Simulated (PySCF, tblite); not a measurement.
# C4H12B2S: geometry, infrared bands and NMR shifts

Wanted: the infrared bands and NMR shifts of C4H12B2S (`BCB(C)SCC`), by calculation.

Programs: tblite 0.8.0 and PySCF 2.14.0, with density-fitted response routines of our own. Each step states its level of theory. These are calculated values for one molecule in the gas phase, unless marked as measured. Atoms count from 0, in the outputs and in this text.

## (1) Starting geometry

19 atoms, charge 0, multiplicity 1; geometry from: force field or distance geometry start.

Bonds of the start (Å): B0–C1 1.57, C1–B2 1.60, B2–C3 1.61, B2–S4 1.89, S4–C5 1.82, C5–C6 1.53, B0–H7 1.18, B0–H8 1.18, C1–H9 1.09, C1–H10 1.13, C3–H11 1.13, C3–H12 1.10, C3–H13 1.11, C5–H14 1.10, C5–H15 1.11, C6–H16 1.11, C6–H17 1.11, C6–H18 1.10.

## (2) Optimising the geometry with GFN2-xTB

Job settings and geometry (Å):

```
{"job": {"kind": "relax", "xc": "GFN2-xTB", "basis": "xTB"}, "charge": 0, "multiplicity": 1}
B     -2.847900    -1.054500    -0.232100
C     -1.425000    -1.038100    -0.884000
B     -0.630800     0.214300    -0.280600
C     -1.377000     1.617500    -0.030600
S      0.706100    -0.193500     0.990300
C      2.156500    -0.728900     0.030900
C      3.007200     0.529000    -0.172300
H     -2.967700    -0.660900     0.876200
H     -3.778200    -1.366200    -0.878900
H     -1.464600    -1.035100    -1.973300
H     -0.917000    -1.995100    -0.567800
H     -1.462000     1.758500     1.084500
H     -2.368800     1.612100    -0.502800
H     -0.760100     2.472900    -0.384400
H      1.890800    -1.097200    -0.966800
H      2.708700    -1.503400     0.601800
H      4.029400     0.316000     0.190500
H      2.536000     1.372600     0.373200
H      2.954600     0.789100    -1.235700
```

Launch:

```console
> OMP_NUM_THREADS=1 python probes_run.py task.json out
```

One launch serves the whole session: the jobs run in the order shown.

Output:

```text
step      E/eV     max force
  0    -553.86054    1.435
  1    -553.98629    1.125
  2    -554.09812    0.579
  3    -554.12640    0.410
  4    -554.15790    0.380
  5    -554.17384    0.309
  6    -554.19069    0.254
  7    -554.20250    0.252
  8    -554.21474    0.256
  9    -554.22791    0.276
 10    -554.24323    0.295
 11    -554.25945    0.343
 12    -554.27653    0.340
 13    -554.29357    0.415
 14    -554.30919    0.384
 15    -554.32272    0.280
 16    -554.33466    0.276
 17    -554.34542    0.296
 18    -554.35432    0.249
 19    -554.36163    0.221
 20    -554.36916    0.212
 21    -554.37801    0.253
 22    -554.38886    0.247
 23    -554.40179    0.320
 24    -554.41460    0.248
 25    -554.42507    0.223
 26    -554.43511    0.213
 27    -554.44701    0.291
 28    -554.46034    0.356
 29    -554.47424    0.261
 30    -554.48762    0.269
 31    -554.50124    0.328
 32    -554.51558    0.347
 33    -554.52259    0.503
 34    -554.53784    0.237
 35    -554.54618    0.193
 36    -554.55597    0.257
 37    -554.56727    0.363
 38    -554.58311    0.336
 39    -554.60130    0.315
 40    -554.61408    0.365
 41    -554.62446    0.373
 42    -554.63459    0.249
 43    -554.64297    0.176
 44    -554.64885    0.196
 45    -554.65511    0.259
 46    -554.66420    0.270
 47    -554.68427    0.227
 48    -554.69774    0.254
 49    -554.71506    0.276
 50    -554.73218    0.295
 51    -554.74455    0.423
 52    -554.76200    0.283
 53    -554.77098    0.225
 54    -554.77952    0.183
 55    -554.78511    0.161
 56    -554.79524    0.208
 57    -554.80217    0.218
 58    -554.80803    0.174
 59    -554.81305    0.168
 60    -554.81847    0.166
 61    -554.82306    0.153
 62    -554.82638    0.148
 63    -554.82935    0.147
 64    -554.83180    0.116
 65    -554.83436    0.114
 66    -554.83676    0.155
 67    -554.83971    0.153
 68    -554.84217    0.136
 69    -554.84400    0.079
 70    -554.84521    0.081
 71    -554.84633    0.078
 72    -554.84749    0.085
 73    -554.84874    0.075
 74    -554.84996    0.066
 75    -554.85109    0.090
 76    -554.85217    0.086
 77    -554.85334    0.074
 78    -554.85468    0.074
 79    -554.85620    0.096
 80    -554.85781    0.127
 81    -554.85971    0.120
 82    -554.86203    0.108
 83    -554.86509    0.117
 84    -554.86871    0.136
 85    -554.87263    0.128
 86    -554.87565    0.177
 87    -554.87989    0.147
 88    -554.88511    0.145
 89    -554.89004    0.128
 90    -554.89344    0.203
 91    -554.89627    0.144
 92    -554.89880    0.137
 93    -554.90209    0.165
 94    -554.90336    0.222
 95    -554.90675    0.140
 96    -554.90954    0.170
 97    -554.91504    0.161
 98    -554.91888    0.165
 99    -554.92276    0.273
100    -554.92598    0.115
101    -554.92936    0.170
102    -554.93431    0.188
103    -554.93997    0.126
104    -554.94382    0.152
105    -554.94623    0.105
106    -554.94858    0.107
107    -554.95018    0.109
108    -554.95153    0.104
109    -554.95309    0.085
110    -554.95483    0.075
111    -554.95651    0.082
112    -554.95812    0.094
113    -554.95950    0.086
114    -554.96077    0.089
115    -554.96199    0.076
116    -554.96306    0.061
117    -554.96382    0.047
118    -554.96442    0.044
119    -554.96502    0.051
120    -554.96589    0.075
121    -554.96701    0.084
122    -554.96842    0.078
123    -554.97007    0.090
124    -554.97187    0.090
125    -554.97345    0.088
126    -554.97477    0.078
127    -554.97585    0.076
128    -554.97708    0.095
129    -554.97851    0.116
130    -554.98006    0.094
131    -554.98142    0.064
132    -554.98244    0.101
133    -554.98310    0.070
134    -554.98356    0.048
135    -554.98385    0.034
136    -554.98424    0.047
137    -554.98468    0.075
138    -554.98532    0.092
139    -554.98601    0.076
140    -554.98658    0.045
141    -554.98700    0.054
142    -554.98737    0.055
143    -554.98779    0.046
144    -554.98828    0.043
145    -554.98874    0.043
146    -554.98911    0.045
147    -554.98944    0.055
148    -554.98982    0.047
149    -554.99025    0.044
150    -554.99064    0.039
151    -554.99091    0.030
152    -554.99108    0.036
153    -554.99120    0.035
154    -554.99129    0.029
155    -554.99137    0.024
156    -554.99146    0.025
157    -554.99157    0.032
158    -554.99170    0.028
159    -554.99182    0.029
160    -554.99191    0.024
161    -554.99199    0.021
162    -554.99209    0.024
163    -554.99224    0.032
164    -554.99245    0.048
165    -554.99272    0.050
166    -554.99304    0.038
167    -554.99339    0.048
168    -554.99375    0.051
169    -554.99408    0.056
170    -554.99432    0.044
171    -554.99446    0.022
172    -554.99453    0.016
173    -554.99457    0.012
174    -554.99458    0.010
```

The steps of the relaxation: (not every step is listed)

| step | energy from step 0 (eV) | largest force (eV/Å) |
| --- | --- | --- |
| 0 | 0.0000 | 1.4345 |
| 1 | -0.1258 | 1.1253 |
| 2 | -0.2376 | 0.5789 |
| 3 | -0.2659 | 0.4097 |
| 4 | -0.2974 | 0.3797 |
| 5 | -0.3133 | 0.3088 |
| 6 | -0.3302 | 0.2539 |
| 7 | -0.3420 | 0.2516 |
| 8 | -0.3542 | 0.2558 |
| 24 | -0.5541 | 0.2483 |
| 40 | -0.7535 | 0.3649 |
| 56 | -0.9347 | 0.2082 |
| 72 | -0.9869 | 0.0853 |
| 88 | -1.0246 | 0.1450 |
| 104 | -1.0833 | 0.1519 |
| 120 | -1.1053 | 0.0745 |
| 136 | -1.1237 | 0.0472 |
| 152 | -1.1305 | 0.0359 |
| 168 | -1.1332 | 0.0511 |
| 169 | -1.1335 | 0.0559 |
| 170 | -1.1338 | 0.0439 |
| 171 | -1.1339 | 0.0217 |
| 172 | -1.1340 | 0.0163 |
| 173 | -1.1340 | 0.0119 |
| 174 | -1.1340 | 0.0098 |

Distances of close pairs at the start and the end, largest changes first:

| bond | before (Å) | after (Å) | change (Å) |
| --- | --- | --- | --- |
| B2–S4 | 1.889 | 1.777 | -0.112 |
| C1–H10 | 1.129 | 1.089 | -0.039 |
| C3–H11 | 1.127 | 1.088 | -0.039 |
| B2–C3 | 1.609 | 1.583 | -0.026 |
| C6–H17 | 1.110 | 1.088 | -0.022 |
| C3–H13 | 1.112 | 1.091 | -0.022 |
| S4–C5 | 1.820 | 1.840 | +0.020 |
| C5–H15 | 1.109 | 1.089 | -0.020 |

The final coordinates are the input of the step that follows.

## (3) Vibrational analysis with GFN2-xTB

Job settings and geometry (Å):

```
{"job": {"kind": "ir", "xc": "GFN2-xTB", "basis": "xTB"}, "charge": 0, "multiplicity": 1}
B     -1.752580    -1.511423    -0.449954
C     -0.973787    -0.355186    -1.159451
B     -0.745359     0.778345    -0.061447
C     -1.791374     1.958051     0.076229
S      0.624622     0.798866     1.070391
C      1.686110    -0.645534     0.655377
C      2.707323    -0.298919    -0.412345
H     -1.193100    -2.455677    -0.039577
H     -2.907274    -1.420174    -0.284585
H     -1.574539     0.081250    -1.957460
H     -0.031218    -0.694945    -1.586953
H     -1.685846     2.517626     1.003562
H     -2.816234     1.596573     0.015481
H     -1.671089     2.672484    -0.738957
H      1.039260    -1.464663     0.350969
H      2.181974    -0.907947     1.589195
H      3.337799    -1.162659    -0.616726
H      3.337290     0.522519    -0.078675
H      2.218218     0.000661    -1.337043
```

Output:

```text
mode    cm-1     km/mol
  1      69.2      2.11
  2      85.6      0.08
  3      88.8      1.12
  4      95.5      0.30
  5     150.6      0.09
  6     177.4      0.87
  7     194.6      1.88
  8     236.5      0.47
  9     266.5      0.27
 10     300.5      0.72
 11     351.1      1.34
 12     382.9      7.61
 13     580.4      4.84
 14     679.3      3.32
 15     712.4      1.60
 16     794.0      8.04
 17     797.5     23.68
 18     835.2     31.67
 19     853.2    126.52
 20     885.8      5.80
 21     983.9     35.31
 22    1014.0     19.58
 23    1024.6     52.85
 24    1032.9    192.78
 25    1077.9     11.57
 26    1086.3    298.51
 27    1105.7     33.74
 28    1125.9     34.36
 29    1211.8     99.86
 30    1223.5     11.51
 31    1253.1     19.99
 32    1393.9     24.60
 33    1405.7      5.13
 34    1448.3      0.03
 35    1484.7      0.64
 36    1486.5      5.46
 37    1490.0      1.49
 38    1492.7      3.09
 39    1499.4      0.98
 40    2621.6    114.25
 41    2655.6    140.74
 42    2986.2     28.42
 43    2995.2     17.81
 44    2996.1     36.19
 45    3000.8      5.92
 46    3018.0      7.78
 47    3021.5     32.32
 48    3024.4     34.22
 49    3032.2     23.43
 50    3033.0     12.74
 51    3044.0     17.39
```

Which atoms move in the most intense modes:

| cm⁻¹ | km/mol | atoms |
| --- | --- | --- |
| 853 | 126.5 | H12 15 %, H8 13 %, H7 12 %, H11 12 % |
| 1025 | 52.9 | H15 28 %, H14 14 %, H18 10 % |
| 1033 | 192.8 | B2 19 %, H9 16 %, C1 10 % |
| 1086 | 298.5 | B2 31 %, C1 22 %, H10 22 % |
| 1212 | 99.9 | H7 36 %, H8 34 %, B0 19 % |
| 2622 | 114.2 | H7 76 %, H8 19 % |
| 2656 | 140.7 | H8 73 %, H7 16 %, B0 11 % |
| 2996 | 36.2 | H10 73 %, H13 14 % |

## (4) Nuclear shieldings: PBE0/pcSseg-1

Same as in step 3 but for these lines:

```diff
@@ -1,2 +1,2 @@
-{"job": {"kind": "ir", "xc": "GFN2-xTB", "basis": "xTB"}, "charge": 0, "multiplicity": 1}
+{"job": {"kind": "nmr", "xc": "PBE0", "basis": "pcSseg-1"}, "charge": 0, "multiplicity": 1}
 B     -1.752580    -1.511423    -0.449954
```

With the program's defaults for keys left out, this is: GIAO PBE0/pcSseg-1 NMR shielding, non-relativistic, gas phase.

Output:

```text
coarse grid: 15584 points
cycle   1  E = -607.0079161397  dE =  4.133e-01  |g| = 4.662e-01  |ddm| = 3.696e+00
cycle   2  E = -607.0039092893  dE =  4.007e-03  |g| = 4.914e-01  |ddm| = 8.326e-01
cycle   3  E = -607.0667697878  dE = -6.286e-02  |g| = 5.217e-02  |ddm| = 4.402e-01
cycle   4  E = -607.0673748105  dE = -6.050e-04  |g| = 2.902e-02  |ddm| = 9.920e-02
cycle   5  E = -607.0676116041  dE = -2.368e-04  |g| = 3.890e-03  |ddm| = 3.488e-02
cycle   6  E = -607.0676153540  dE = -3.750e-06  |g| = 1.685e-03  |ddm| = 6.806e-03
final grid: 143464 points
cycle   7  E = -607.1081744365  dE = -4.870e-05  |g| = 1.164e-02  |ddm| = 3.404e-02
cycle   8  E = -607.1081522586  dE =  2.218e-05  |g| = 1.484e-02  |ddm| = 2.317e-02
cycle   9  E = -607.1082088953  dE = -5.664e-05  |g| = 9.135e-04  |ddm| = 1.438e-02
cycle  10  E = -607.1082091250  dE = -2.297e-07  |g| = 2.093e-04  |ddm| = 1.323e-03
cycle  11  E = -607.1082091352  dE = -1.016e-08  |g| = 5.302e-05  |ddm| = 2.192e-04
cycle  12  E = -607.1082091359  dE = -7.273e-10  |g| = 2.071e-05  |ddm| = 8.399e-05
converged SCF energy = -607.1082091359

GIAO shielding tensors (ppm)
atom      isotropic    diamagn.    paramagn.     s11        s22        s33       span
  0 B       16.706     193.178    -176.472    -57.333    -26.059    133.510    190.843
  1 C      140.066     257.548    -117.482     68.335    155.832    196.031    127.696
  2 B       30.749     192.554    -161.806    -18.238      0.576    109.908    128.146
  3 C      173.310     251.842     -78.532    156.279    175.111    188.542     32.263
  4 S      353.722    1060.967    -707.245    126.072    409.673    525.421    399.348
  5 C      153.201     253.241    -100.040    134.532    150.091    174.980     40.448
  6 C      166.649     248.062     -81.413    148.497    164.862    186.588     38.091
  7 H       23.839      30.481      -6.642     15.847     26.101     29.570     13.723
  8 H       24.137      30.170      -6.033     16.960     26.672     28.778     11.818
  9 H       28.685      31.950      -3.266     25.576     28.133     32.345      6.769
 10 H       28.578      34.771      -6.193     24.861     29.780     31.092      6.231
 11 H       30.822      30.775       0.047     26.149     30.502     35.815      9.666
 12 H       30.559      30.271       0.288     26.437     28.919     36.322      9.884
 13 H       30.847      29.757       1.090     27.809     28.133     36.599      8.790
 14 H       28.320      34.260      -5.940     23.883     27.492     33.584      9.701
 15 H       28.978      31.746      -2.768     23.495     27.611     35.828     12.334
 16 H       30.257      28.322       1.935     25.509     26.952     38.310     12.801
 17 H       30.294      29.589       0.705     26.295     28.396     36.191      9.897
 18 H       30.426      31.326      -0.901     25.969     30.586     34.722      8.754
```

Run time: 35 s. Hardware: 1 thread of Arm Neoverse V2, shared host; peak memory 0.84 GiB.

The references, computed at this level on geometries of the same kind, shield at (ppm): ¹H TMS 31.72, ¹³C TMS 186.9, ¹¹B BF3·OEt2 100.1, ³³S CS2 504. Their shielding less the atom's gives the shift. The references are single molecules in the gas phase. Atoms listed in one row are averaged.

| atoms | environment | σ (ppm) | δ (ppm) | δ scaled to CDCl3 |
| --- | --- | --- | --- | --- |
| C1 | sp3 CH2 bonded to 2 B | 140.1 | 46.9 | 43.8 |
| C5 | sp3 CH2 bonded to S | 153.2 | 33.7 | 26.6 |
| C6 | methyl carbon | 166.6 | 20.3 | 17.9 |
| C3 | methyl carbon bonded to B | 173.3 | 13.6 | 11.4 |
| H7, H8 | hydrogen on a boron bonded to C | 23.99 | 7.73 | – |
| H9, H10 | hydrogen on an sp3 CH2 bonded to 2 B | 28.63 | 3.09 | 3.01 |
| H14, H15 | hydrogen on an sp3 CH2 bonded to S | 28.65 | 3.07 | 3.00 |
| H16, H17, H18 | hydrogen on a methyl carbon | 30.33 | 1.39 | 1.42 |
| H11, H12, H13 | hydrogen on a methyl carbon bonded to B | 30.74 | 0.97 | 1.02 |
| B0 | boron bonded to C, 2 H | 16.7 | 83.4 | – |
| B2 | boron bonded to 2 C, S | 30.7 | 69.3 | – |
| S4 | sulfur bonded to C, B | 354 | 150 | – |

The scaled column applies a straight-line fit of computed shieldings to shifts measured in CDCl3, with any fitted terms for Cl, Br or S neighbours (root-mean-square error 0.16 ppm for H, 1.9 ppm for C).

Charges from the same density, by scheme (e):

| atoms | Mulliken | IAO | Hirshfeld | ESP fit |
| --- | --- | --- | --- | --- |
| B0 | 0.13 | 0.06 | 0.15 | 0.29 |
| C1 | -0.59 | -0.54 | -0.21 | -0.32 |
| B2 | 0.31 | 0.12 | 0.14 | 0.40 |
| C3 | -0.50 | -0.57 | -0.20 | -0.61 |
| S4 | -0.13 | 0.11 | -0.01 | -0.34 |
| C5 | -0.38 | -0.32 | -0.06 | 0.19 |
| C6 | -0.27 | -0.42 | -0.12 | -0.27 |

Mayer bond orders: B0–C1 1.03, C1–B2 0.98, B2–C3 1.05, B2–S4 1.29, S4–C5 0.99, C5–C6 1.03.

Orbitals, density, ELF and potential are computed afterwards from the orbital file.

Frontier orbitals at PBE0/pcSseg-1, with the share of their density that lies nearest to each atom:

| orbital | energy (eV) | lies on |
| --- | --- | --- |
| HOMO | -7.47 | S4 69 %; B2 11 % |
| LUMO | -1.59 | B0 40 %; B2 17 %; H7, H8 about 11 % each |

ELF in a plane through or near 6 of the atoms.

Ten even steps from '0' (0.00) to '9' (1.00):
```
0000000000000000000000000000
0000000000000000000000000000
0000000000000000000000000000
0000000000000000000000000000
0000000000256510048961000000
0000000000489840089994000000
0000012100489861079982000000
0000001100362364356665400000
0000000134682287476699930000
0000000362186574233399920000
0000000242362123210024300000
0000000038995001210000000000
0000000039993022138985000000
0000000004610598169999300000
0000000000003999779999400000
0000000000008999748997000000
0000000000004999401320000000
0000000000000021000000000000
0000000000000000000000000000
0000000000000000000000000000
```
The map spans 12.2 Å across and 10.4 Å up, centred on the molecule. Atoms in the plane (x, y in Å): S4 (-0.4, 1.2), C5 (-1.8, 0.1), H7 (0.4, -2.6), H8 (2.3, -2.2), H11 (2.3, 2.1), H14 (-1.5, -1.0).

On the surface of density 0.002 e/bohr³ the electrostatic potential runs from -0.78 V near S4 to 1.15 V near B0.

## (5) Results

```
                                                              quantity                             value
                             strongest single infrared mode (GFN2-xTB)             1086 cm⁻¹, 299 km/mol
                                          zero-point energy (GFN2-xTB)                     96.9 kcal/mol
                                ¹³C shifts against TMS (PBE0/pcSseg-1)        46.9, 33.7, 20.3, 13.6 ppm
¹H shifts against TMS (PBE0/pcSseg-1, means over atoms taken as alike)  7.73, 3.09, 3.07, 1.39, 0.97 ppm
                           ¹¹B shifts against BF3·OEt2 (PBE0/pcSseg-1)                    83.4, 69.3 ppm
                                ³³S shifts against CS2 (PBE0/pcSseg-1)                           150 ppm
                                 surface potential, least and greatest                -0.78 V and 1.15 V
```

Over 174 steps the energy fell by 1.134 eV; of the close pairs, B2–S4 changed most, 1.889 to 1.777 Å. No mode is imaginary among the 51: a minimum at this level. The strongest single mode, at 1086 cm⁻¹, has its largest shares on B2, C1 and H10 (the list is cut at 3 atoms). Unscaled tight-binding wavenumbers are off by several per cent, some by more. Its intensities can rank the bands wrongly. At PBE0/pcSseg-1: The widest tensor belongs to S4: span 399 ppm, with a paramagnetic part of -707 ppm. At PBE0/pcSseg-1, counted by nearest atom on the grid, the HOMO lies on S4 69 %; B2 11 %, the LUMO on B0 40 %; B2 17 %.
